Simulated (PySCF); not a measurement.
# CH₃BF₂: NMR shifts at several levels of theory, part 2 of 2

PySCF 2.14.0. Atoms count from 0. Earlier steps stand in the parts before.

### 7 Shielding tensors: CAM-B3LYP/pcSseg-2

The job: settings as JSON, then the geometry in Å.

```
{"job": {"kind": "nmr", "xc": "CAM-B3LYP", "basis": "pcSseg-2", "pop": false}, "charge": 0, "multiplicity": 1}
C     -0.635643     0.110229     0.261759
B      0.788394    -0.109670    -0.329065
F      1.696850     0.848617    -0.375636
F      1.166008    -1.284678    -0.805279
H     -0.839323     1.162048     0.501023
H     -0.740397    -0.485042     1.184033
H     -1.403429    -0.261686    -0.434230
```

With the program's defaults for keys left out, this is: GIAO CAM-B3LYP/pcSseg-2 NMR shielding, non-relativistic, gas phase.

Output:

```text
coarse grid: 6208 points
cycle   1  E = -264.5452888267  dE =  3.401e-01  |g| = 6.938e-01  |ddm| = 1.589e+00
cycle   2  E = -264.5234881036  dE =  2.180e-02  |g| = 8.663e-01  |ddm| = 5.758e-01
cycle   3  E = -264.6239587966  dE = -1.005e-01  |g| = 4.734e-02  |ddm| = 2.878e-01
cycle   4  E = -264.6243648684  dE = -4.061e-04  |g| = 2.073e-02  |ddm| = 3.316e-02
cycle   5  E = -264.6244628677  dE = -9.800e-05  |g| = 3.162e-03  |ddm| = 1.389e-02
cycle   6  E = -264.6244650499  dE = -2.182e-06  |g| = 4.394e-04  |ddm| = 1.788e-03
final grid: 61744 points
cycle   7  E = -264.6193414300  dE = -8.452e-05  |g| = 3.785e-03  |ddm| = 2.461e-02
cycle   8  E = -264.6193420322  dE = -6.023e-07  |g| = 3.249e-03  |ddm| = 2.955e-03
cycle   9  E = -264.6193438011  dE = -1.769e-06  |g| = 4.389e-04  |ddm| = 1.469e-03
cycle  10  E = -264.6193438157  dE = -1.463e-08  |g| = 2.450e-04  |ddm| = 2.267e-04
cycle  11  E = -264.6193438263  dE = -1.057e-08  |g| = 1.155e-05  |ddm| = 9.917e-05
cycle  12  E = -264.6193438263  dE = -4.059e-11  |g| = 3.477e-06  |ddm| = 1.260e-05
converged SCF energy = -264.6193438263

GIAO shielding tensors (ppm)
atom      isotropic    diamagn.    paramagn.     s11        s22        s33       span
  0 C      187.539     241.858     -54.319    181.624    184.283    196.709     15.085
  1 B       67.423     192.243    -124.820     37.640     75.810     88.818     51.179
  2 F      241.820     468.487    -226.667     65.197    298.557    361.705    296.507
  3 F      246.713     468.661    -221.948     70.257    300.119    369.764    299.507
  4 H       30.912      29.568       1.344     26.775     28.697     37.262     10.487
  5 H       30.777      29.062       1.715     27.251     28.174     36.905      9.654
  6 H       30.784      29.225       1.560     26.993     28.408     36.952      9.959
```

Run time: 14 s. Hardware: 1 thread of Arm Neoverse V1, shared host; peak memory 0.85 GiB.

This run: δ C0 -5.0, B1 30.5, F2 -58.3, H4 0.51 ppm (means over like atoms).

### 8 NMR shieldings: wB97X-D/pcSseg-2

The job, as its differences from that of step 7:

```diff
@@ -1,2 +1,2 @@
-{"job": {"kind": "nmr", "xc": "CAM-B3LYP", "basis": "pcSseg-2", "pop": false}, "charge": 0, "multiplicity": 1}
+{"job": {"kind": "nmr", "xc": "wB97X-D", "basis": "pcSseg-2", "pop": false}, "charge": 0, "multiplicity": 1}
 C     -0.635643     0.110229     0.261759
```

With the program's defaults for keys left out, this is: GIAO wB97X-D/pcSseg-2 NMR shielding, non-relativistic, gas phase.

Output:

```text
coarse grid: 6208 points
cycle   1  E = -264.5464685825  dE =  3.507e-01  |g| = 6.881e-01  |ddm| = 1.600e+00
cycle   2  E = -264.5469052322  dE = -4.366e-04  |g| = 7.749e-01  |ddm| = 5.466e-01
cycle   3  E = -264.6251056841  dE = -7.820e-02  |g| = 3.912e-02  |ddm| = 2.530e-01
cycle   4  E = -264.6254221798  dE = -3.165e-04  |g| = 1.853e-02  |ddm| = 3.230e-02
cycle   5  E = -264.6255041064  dE = -8.193e-05  |g| = 3.118e-03  |ddm| = 1.330e-02
cycle   6  E = -264.6255064653  dE = -2.359e-06  |g| = 5.692e-04  |ddm| = 2.143e-03
final grid: 61744 points
cycle   7  E = -264.6229612729  dE = -1.564e-04  |g| = 8.588e-03  |ddm| = 3.307e-02
cycle   8  E = -264.6229617473  dE = -4.744e-07  |g| = 8.927e-03  |ddm| = 6.212e-03
cycle   9  E = -264.6229730045  dE = -1.126e-05  |g| = 5.880e-04  |ddm| = 2.919e-03
cycle  10  E = -264.6229730542  dE = -4.965e-08  |g| = 2.708e-04  |ddm| = 4.331e-04
cycle  11  E = -264.6229730699  dE = -1.575e-08  |g| = 2.947e-05  |ddm| = 1.514e-04
cycle  12  E = -264.6229730702  dE = -2.731e-10  |g| = 9.964e-06  |ddm| = 3.375e-05
converged SCF energy = -264.6229730702

GIAO shielding tensors (ppm)
atom      isotropic    diamagn.    paramagn.     s11        s22        s33       span
  0 C      188.915     244.654     -55.739    183.264    186.049    197.431     14.167
  1 B       71.110     193.925    -122.815     43.903     77.492     91.935     48.032
  2 F      248.078     466.713    -218.635     75.362    303.305    365.568    290.206
  3 F      252.443     466.729    -214.286     79.744    304.341    373.245    293.501
  4 H       30.977      29.550       1.427     26.811     28.719     37.400     10.588
  5 H       30.844      29.080       1.764     27.282     28.200     37.049      9.767
  6 H       30.851      29.233       1.619     27.028     28.432     37.095     10.067
```

Run time: 16 s. Hardware: 1 thread of Arm Neoverse V1, shared host; peak memory 0.84 GiB.

Key values: δ C0 -4.5, B1 28.8, F2 -63.8, H4 0.47 ppm (means over like atoms).

### 9 NMR shieldings: LC-wPBE/pcSseg-2

The job, as its differences from that of step 8:

```diff
@@ -1,2 +1,2 @@
-{"job": {"kind": "nmr", "xc": "wB97X-D", "basis": "pcSseg-2", "pop": false}, "charge": 0, "multiplicity": 1}
+{"job": {"kind": "nmr", "xc": "LC-wPBE", "basis": "pcSseg-2", "pop": false}, "charge": 0, "multiplicity": 1}
 C     -0.635643     0.110229     0.261759
```

Method: GIAO LC-wPBE/pcSseg-2 NMR shielding, non-relativistic, gas phase.

Output:

```text
coarse grid: 6208 points
cycle   1  E = -264.4663277976  dE =  3.860e-01  |g| = 6.882e-01  |ddm| = 1.578e+00
cycle   2  E = -264.4780382669  dE = -1.171e-02  |g| = 7.421e-01  |ddm| = 5.094e-01
cycle   3  E = -264.5477194107  dE = -6.968e-02  |g| = 3.953e-02  |ddm| = 2.277e-01
cycle   4  E = -264.5481166539  dE = -3.972e-04  |g| = 1.568e-02  |ddm| = 3.569e-02
cycle   5  E = -264.5481813899  dE = -6.474e-05  |g| = 3.578e-03  |ddm| = 1.369e-02
cycle   6  E = -264.5481847901  dE = -3.400e-06  |g| = 7.904e-04  |ddm| = 2.495e-03
final grid: 61744 points
cycle   7  E = -264.5471739544  dE = -1.412e-04  |g| = 6.057e-03  |ddm| = 3.475e-02
cycle   8  E = -264.5471752272  dE = -1.273e-06  |g| = 5.899e-03  |ddm| = 3.946e-03
cycle   9  E = -264.5471798476  dE = -4.620e-06  |g| = 4.460e-04  |ddm| = 1.905e-03
cycle  10  E = -264.5471798856  dE = -3.805e-08  |g| = 2.151e-04  |ddm| = 3.767e-04
cycle  11  E = -264.5471798952  dE = -9.637e-09  |g| = 1.817e-05  |ddm| = 1.046e-04
cycle  12  E = -264.5471798954  dE = -1.673e-10  |g| = 3.269e-06  |ddm| = 3.623e-05
converged SCF energy = -264.5471798954

GIAO shielding tensors (ppm)
atom      isotropic    diamagn.    paramagn.     s11        s22        s33       span
  0 C      191.574     242.698     -51.124    185.778    188.649    200.295     14.518
  1 B       68.572     193.684    -125.112     39.426     77.629     88.661     49.235
  2 F      245.243     467.851    -222.608     69.955    299.465    366.308    296.352
  3 F      249.786     467.945    -218.159     74.639    300.692    374.027    299.388
  4 H       30.871      29.506       1.364     26.598     28.547     37.467     10.869
  5 H       30.750      29.017       1.733     27.080     28.016     37.154     10.073
  6 H       30.754      29.177       1.577     26.821     28.254     37.187     10.367
```

It took 17 s on 1 thread of Arm Neoverse V1, shared host; peak memory 0.73 GiB.

Key values: δ C0 -3.3, B1 30.4, F2 -43.9, H4 0.53 ppm (means over like atoms).

### 10 NMR shieldings: PBE0/STO-3G

The job, as its differences from that of step 9:

```diff
@@ -1,2 +1,2 @@
-{"job": {"kind": "nmr", "xc": "LC-wPBE", "basis": "pcSseg-2", "pop": false}, "charge": 0, "multiplicity": 1}
+{"job": {"kind": "nmr", "xc": "PBE0", "basis": "STO-3G", "pop": true}, "charge": 0, "multiplicity": 1}
 C     -0.635643     0.110229     0.261759
```

Method: GIAO PBE0/STO-3G NMR shielding, non-relativistic, gas phase.

Output:

```text
coarse grid: 6208 points
cycle   1  E = -260.5952185356  dE =  3.301e-01  |g| = 4.984e-01  |ddm| = 3.124e+00
cycle   2  E = -260.5969101890  dE = -1.692e-03  |g| = 5.559e-01  |ddm| = 1.358e+00
cycle   3  E = -260.6909258855  dE = -9.402e-02  |g| = 3.501e-02  |ddm| = 6.613e-01
cycle   4  E = -260.6912788906  dE = -3.530e-04  |g| = 8.623e-03  |ddm| = 5.466e-02
cycle   5  E = -260.6913012042  dE = -2.231e-05  |g| = 4.980e-04  |ddm| = 1.216e-02
cycle   6  E = -260.6913012901  dE = -8.587e-08  |g| = 2.426e-04  |ddm| = 1.082e-03
final grid: 61744 points
cycle   7  E = -260.6621412690  dE = -2.620e-06  |g| = 2.642e-03  |ddm| = 8.594e-03
cycle   8  E = -260.6621414517  dE = -1.827e-07  |g| = 2.543e-03  |ddm| = 6.586e-03
cycle   9  E = -260.6621434323  dE = -1.981e-06  |g| = 1.595e-04  |ddm| = 3.274e-03
cycle  10  E = -260.6621434404  dE = -8.140e-09  |g| = 2.815e-05  |ddm| = 2.399e-04
cycle  11  E = -260.6621434406  dE = -2.256e-10  |g| = 1.479e-05  |ddm| = 5.630e-05
converged SCF energy = -260.6621434406

GIAO shielding tensors (ppm)
atom      isotropic    diamagn.    paramagn.     s11        s22        s33       span
  0 C      229.965     246.184     -16.219    224.062    230.104    235.729     11.667
  1 B      106.067     203.710     -97.643     96.990    103.642    117.569     20.579
  2 F      282.734     453.117    -170.383     87.879    199.106    561.219    473.340
  3 F      285.831     453.141    -167.310     94.236    197.918    565.339    471.103
  4 H       32.048      30.434       1.614     27.547     29.403     39.195     11.649
  5 H       32.247      30.318       1.929     28.040     28.891     39.810     11.770
  6 H       32.141      30.346       1.795     27.767     29.097     39.559     11.793
```

Run time: 1.2 s. Hardware: 1 thread of Arm Neoverse V1, shared host; peak memory 0.36 GiB.

In short: δ C0 4.7, B1 22.7, F2 20.1, H4 0.46 ppm (means over like atoms).

### 11 Shielding tensors: PBE0/6-31G

The job, as its differences from that of step 10:

```diff
@@ -1,2 +1,2 @@
-{"job": {"kind": "nmr", "xc": "PBE0", "basis": "STO-3G", "pop": true}, "charge": 0, "multiplicity": 1}
+{"job": {"kind": "nmr", "xc": "PBE0", "basis": "6-31G", "pop": true}, "charge": 0, "multiplicity": 1}
 C     -0.635643     0.110229     0.261759
```

Level: GIAO PBE0/6-31G NMR shielding, non-relativistic, gas phase.

Output:

```text
coarse grid: 6208 points
cycle   1  E = -264.1612435603  dE =  3.673e-01  |g| = 6.645e-01  |ddm| = 2.314e+00
cycle   2  E = -264.1097330766  dE =  5.151e-02  |g| = 9.023e-01  |ddm| = 1.088e+00
cycle   3  E = -264.2440142198  dE = -1.343e-01  |g| = 5.864e-02  |ddm| = 6.106e-01
cycle   4  E = -264.2448097433  dE = -7.955e-04  |g| = 1.459e-02  |ddm| = 5.558e-02
cycle   5  E = -264.2448603679  dE = -5.062e-05  |g| = 5.339e-04  |ddm| = 1.265e-02
cycle   6  E = -264.2448603723  dE = -4.451e-09  |g| = 6.327e-04  |ddm| = 9.169e-04
final grid: 61744 points
cycle   7  E = -264.2386194953  dE = -7.455e-06  |g| = 4.050e-03  |ddm| = 1.038e-02
cycle   8  E = -264.2386187484  dE =  7.469e-07  |g| = 4.493e-03  |ddm| = 6.694e-03
cycle   9  E = -264.2386237467  dE = -4.998e-06  |g| = 4.460e-04  |ddm| = 3.546e-03
cycle  10  E = -264.2386237769  dE = -3.026e-08  |g| = 8.143e-05  |ddm| = 3.320e-04
cycle  11  E = -264.2386237781  dE = -1.146e-09  |g| = 2.274e-05  |ddm| = 7.513e-05
cycle  12  E = -264.2386237782  dE = -8.038e-11  |g| = 1.034e-05  |ddm| = 2.121e-05
converged SCF energy = -264.2386237782

GIAO shielding tensors (ppm)
atom      isotropic    diamagn.    paramagn.     s11        s22        s33       span
  0 C      200.419     254.093     -53.674    192.920    199.732    208.603     15.683
  1 B       86.384     194.768    -108.384     58.193     96.511    104.447     46.254
  2 F      230.906     470.975    -240.069     35.873    281.531    375.313    339.440
  3 F      237.377     471.114    -233.737     43.134    282.804    386.192    343.058
  4 H       32.163      30.238       1.924     28.115     29.840     38.533     10.418
  5 H       31.999      29.882       2.118     28.300     29.315     38.383     10.083
  6 H       32.003      29.975       2.028     28.162     29.479     38.369     10.207
```

Wall time 2.4 s (1 thread of Arm Neoverse V1, shared host); peak memory 0.35 GiB.

In short: δ C0 -0.9, B1 26.8, F2 -56.8, H4 0.56 ppm (means over like atoms).

### 12 Side by side: NMR shifts

Shifts (ppm), means over like atoms, with basis size and wall time:

```csv
run,C0,H4,B1,F2,functions,time
PBE0/pcSseg-2,-4.8,0.46,29.5,-66.4,186,12 s
mPW1PW91/pcSseg-2,-4.6,0.46,29.5,-66.4,186,10 s
WP04/pcSseg-2,-3.7,0.53,29.8,-81.6,186,9.3 s
B97-2/pcSseg-2,-4.7,0.46,28.4,-72.1,186,9.3 s
BHandHLYP/pcSseg-2,-4.5,0.52,30.2,-59.1,186,9.3 s
CAM-B3LYP/pcSseg-2,-5.0,0.51,30.5,-58.3,186,14 s
wB97X-D/pcSseg-2,-4.5,0.47,28.8,-63.8,186,16 s
LC-wPBE/pcSseg-2,-3.3,0.53,30.4,-43.9,186,17 s
PBE0/STO-3G,4.7,0.46,22.7,20.1,23,1.2 s
PBE0/6-31G,-0.9,0.56,26.8,-56.8,42,2.4 s
```

### 13 Results

What follows sums up all 2 parts.

| quantity | value |
| --- | --- |
| 13C shifts against TMS (PBE0/pcSseg-2) | -4.8 ppm |
| 1H shifts against TMS (PBE0/pcSseg-2, means over atoms taken as alike) | 0.46 ppm |
| 11B shifts against BF3·OEt2 (PBE0/pcSseg-2) | 29.5 ppm |
| 19F shifts against CFCl3 (PBE0/pcSseg-2, means over atoms taken as alike) | -66.4 ppm |
| range of the shift of F2 | -81.6 to 20.1 ppm |
| property runs in this session | 10, of which 0 failed and 1 gave unsound results |

In words: Single values in the summary come from the first run of each kind that ended normally (PBE0/pcSseg-2), which need not be the best level. At PBE0/pcSseg-2: Shielding is most anisotropic at F2, F3 (span 301 ppm, paramagnetic term -226 ppm). In ppm, F2 (with its like atoms) moves most: its shift spreads over 101.7 ppm, from -81.6 (WP04/pcSseg-2) to 20.1 (PBE0/STO-3G). A minimal basis is unusable for shieldings, so that end is no result. Most of that comes from the computed reference, not from the atom's own shielding.
